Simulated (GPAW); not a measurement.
Runs of GPAW 26.7.0 on CsLiCr2Te2S3. It takes space group P3m1 (No. 156, trigonal). The conventional cell has a = 3.604 Å, b = 3.604 Å, c = 19.067 Å, α = 90.00°, β = 90.00°, γ = 120.00°. Cs (site symmetry 3m) is surrounded by 3 S at 3.38 Å and 6 Cs at 3.60 Å and 3 Te at 3.77 Å. Li (site symmetry 3m) is surrounded by 6 S at 2.63 to 2.66 Å. Around Cr (site symmetry 3m) lie 3 S at 2.40 Å and 3 Te at 2.74 Å. Cr (site symmetry 3m) is surrounded by 6 S at 2.43 to 2.45 Å. Around Te (site symmetry 3m) lie 6 Te at 3.60 Å and 3 Cs at 3.77 Å. Te (site symmetry 3m) has 3 Cr at 2.74 Å as nearest neighbours. S (site symmetry 3m) has 3 Cr at 2.45 Å and 3 Li at 2.63 Å as nearest neighbours. S (site symmetry 3m) is surrounded by 3 Cr at 2.40 Å and 3 Li at 2.66 Å. The cell was built by a generator and needn't be a form met in nature.

| task | level | potentials or basis | spin | U | cell | k mesh | band path | band points | optimizer | fmax | max steps | gap on the mesh (eV) | pressure (GPa) | moment (μB) | largest force (eV/Å) |
| --- | --- | --- | --- | --- | --- | --- | --- | --- | --- | --- | --- | --- | --- | --- | --- |
| single point | PBE | GPAW PAW data sets (gpaw-data 1.2.1), pw | off | - | as given | 6 × 6 × 1 | - | - | - | - | - | none | -3.7 | - | (a) |
| band structure | PBEsol | PAW data sets generated in the run's folder for this functional, pw | collinear, ferromagnetic start | - | as given | 6 × 6 × 1 | GMKGALHA,LM,KH | 100 | - | - | - | - | (b) | 5.66 | 0.39 |
| band structure | PBE | GPAW PAW data sets (gpaw-data 1.2.1), pw | collinear, ferromagnetic start | - | as given | 9 × 9 × 2 | GMKGALHA,LM,KH | 100 | - | - | - | - | 0.1 | 5.65 | 0.10 |
| relaxation of cell and atoms | PBE | GPAW PAW data sets (gpaw-data 1.2.1), pw | collinear, ferromagnetic start | - | relaxed | 6 × 6 × 1 | - | - | LBFGS | 0.02 eV/Å | 60 | none | 0.0 | 5.66 | 0.02 |
| band structure | PBE+U | GPAW PAW data sets (gpaw-data 1.2.1), pw | collinear, ferromagnetic start | Cr d U = 4 eV | as given | 6 × 6 × 1 | GMKGALHA,LM,KH | 60 | - | - | - | - | 3.1 | 6.02 | 0.99 |
| density of states | PBE | GPAW PAW data sets (gpaw-data 1.2.1), pw | collinear, ferromagnetic start | - | as given | 6 × 6 × 1 | - | - | - | - | - | none | 0.1 | 5.68 | 0.13 |
| single point | PBE | GPAW PAW data sets (gpaw-data 1.2.1), pw | collinear, ferromagnetic start | - | as given | 6 × 6 × 1 | - | - | - | - | - | none | 0.1 | 5.68 | 0.13 |
| single point | PBE | GPAW PAW data sets (gpaw-data 1.2.1), pw | collinear, ferromagnetic start | - | as given | 9 × 9 × 2 | - | - | - | - | - | none | 0.1 | 5.65 | 0.10 |
| band structure | PBE | GPAW PAW data sets (gpaw-data 1.2.1), pw | collinear, ferromagnetic start, SOC | - | as given | 9 × 9 × 2 | GMKGALHA,LM,KH | 100 | - | - | - | - | 0.1 | 5.65 | 0.10 |
| band structure | PBE | GPAW PAW data sets (gpaw-data 1.2.1), pw | collinear, ferromagnetic start | - | as given | 6 × 6 × 1 | GMKGALHA,LM,KH | 60 | - | - | - | - | 0.1 | 5.68 | 0.13 |

Alike in all rows: cutoff (eV) 800; smearing fermi-dirac 0.05 eV.

**Question.** Estimate the missing entries.

**Answer.** (a) 0.55; (b) -2.7.

Caveats: spin-orbit coupling is left out, which moves the levels of the heavy elements (some runs); each step starts from the last one's moments, so a moment once lost doesn't come back (some runs); the real-space grid changes only in steps as the cell moves (some runs); spin-orbit coupling was added after a scalar SCF, so levels and gaps hold it while energy, forces, pressure and moments don't (some runs); this program's spin-orbit splittings come out too wide for heavy elements (some runs).

A k mesh can miss the band edges, and rows without SOC leave out spin-orbit coupling on Cs, Te.

A gap of «none» marks a metal or a gap under the smearing width.

Timing: 10 timed runs behind this (inputs of 9 atoms) needed 70 s to 12 min of wall time each (median 4.1 min), on 4 MPI ranks of various AMD EPYC, Arm Neoverse and Intel Xeon processors. Among them: PBE single point (3 runs), 70 s to 3 min each; PBE cell relaxation, 3 min; PBEsol band structure, 6.1 min; PBE+U band structure, 7.2 min; PBE band structure (3 runs), 5.2 to 12 min each. This isn't a like-for-like benchmark. The hosts were shared with other jobs.
